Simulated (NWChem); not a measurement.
|  | SMILES | formula | geometry optimised at |
|---|---|---|---|
| A | FC(Br)(Br)Br | CBr3F | PBE0/def2-SVP |
| B | ClC(Cl)F | CHCl2F | PBE0/def2-SVP |
| C | CC(Cl)Cl | C2H4Cl2 | PBE0/def2-SVP |
| D | CC(F)(F)F | C2H3F3 | PBE0/def2-SVP |

Problem. Rank by dipole moment, lowest first, as NWChem gives it at B3LYP/3-21G.

Solution. A (0.52 D), B (1.58 D), D (2.07 D), C (2.47 D)
